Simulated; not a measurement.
The system is Hf2Pd2Se2Br2O3.

```
Hf Pd Se Br O
1.0
     7.58666   -1.70971   -1.17576
     7.58666    1.70971   -1.17576
    -2.02446    0.00000   13.05155
Hf Pd Se Br O
2 2 2 2 3
Direct
  0.94514 0.94514 0.06144
  0.60628 0.60628 0.28309
  0.17920 0.17920 0.50964
  0.32286 0.32286 0.74307
  0.92232 0.92232 0.84566
  0.78991 0.78991 0.58800
  0.58645 0.58645 0.04520
  0.24604 0.24604 0.28651
  0.59701 0.59701 0.42127
  0.38554 0.38554 0.07302
  0.03094 0.03094 0.22169
```

The cell was built by a generator and needn't be a form met in nature.

- Program: an electronic-structure code
- Task: relaxation of cell and atoms
- Functional: r2SCAN
- Potentials or basis: built-in PAW
- Cutoff: 500 eV (not typed: the program's choice for these potentials)
- k mesh: 6 × 6 × 2
- Occupations: fermi-dirac, width 0.05 eV
- Spin: no spin polarisation

At the start: volume 30.04 Å³/atom.

Task: Where does the relaxation end?

Result: It ends after 21 steps and the volume is 25.13 Å³/atom (-16.3 %); space group Cm (No. 8, to 0.05 Å).

The path:
| step | energy change (eV) | largest force (eV/Å) | volume (Å³) |
| --- | --- | --- | --- |
| 1 | 0.0000 | 0.5235 | 330.44 |
| 2 | -0.0193 | 0.3939 | 324.25 |
| 3 | -0.0397 | 0.0764 | 324.72 |
| 4 | -0.0416 | 0.0224 | 323.66 |
| 5 | -0.0450 | 0.0207 | 320.73 |
| 6 | -0.0486 | 0.0605 | 317.55 |
| 7 | -0.0609 | 0.1777 | 302.89 |
| 8 | -0.0685 | 0.1757 | 295.13 |
| 9 | -0.0886 | 0.1102 | 280.81 |
| 10 | -0.1055 | 0.1953 | 275.82 |
| 11 | -0.1129 | 0.2617 | 276.81 |
| 12 | -0.1165 | 0.1412 | 276.06 |
| 13 | -0.1190 | 0.0329 | 275.04 |
| 14 | -0.1192 | 0.0345 | 275.15 |
| 15 | -0.1193 | 0.0183 | 275.22 |
| 16 | -0.1194 | 0.0188 | 275.40 |
| 17 | -0.1194 | 0.0231 | 275.62 |
| 18 | -0.1193 | 0.0203 | 275.94 |
| 19 | -0.1192 | 0.0115 | 276.20 |
| 20 | -0.1192 | 0.0062 | 276.48 |
| 21 | -0.1086 | 0.0082 | 276.48 |

Final structure:
```yaml
crystal:
  lattice:
    - [6.19105, -1.70330, -1.16533]
    - [6.19105, 1.70330, -1.16533]
    - [-1.57910, 0.00000, 13.40653]
  atoms:
    - { symbol: Hf, position: [0.93415, 0.93415, 0.05444] }
    - { symbol: Hf, position: [0.60520, 0.60520, 0.28153] }
    - { symbol: Pd, position: [0.16879, 0.16879, 0.50544] }
    - { symbol: Pd, position: [0.32314, 0.32314, 0.74310] }
    - { symbol: Se, position: [0.93213, 0.93213, 0.85115] }
    - { symbol: Se, position: [0.79632, 0.79632, 0.59231] }
    - { symbol: Br, position: [0.61271, 0.61271, 0.06022] }
    - { symbol: Br, position: [0.27959, 0.27959, 0.30724] }
    - { symbol: O, position: [0.58054, 0.58054, 0.41034] }
    - { symbol: O, position: [0.35951, 0.35951, 0.05751] }
    - { symbol: O, position: [0.01961, 0.01961, 0.21531] }
```

Caveat: the volume moved by over 15 %; the plane-wave basis is chosen anew once the cell has moved, so the energies of steps on either side of that aren't comparable; the PAW data sets come from PBE, with cores solved anew for the run's functional, which leaves a small shift of forces and pressure.

A run of the r2SCAN cell relaxation behind this (11 atoms in its input) needed 7.2 min of wall time on 8 threads of AMD EPYC 7B13 (Zen 3), with a peak memory of 2.8 GiB. Command: `dft run input.yaml --threads 8 --pin off --max-ram 20480MiB --backend cpu --events-out ev --progress --plain --runs-dir out`. The host was shared with other jobs. The program was a development build.
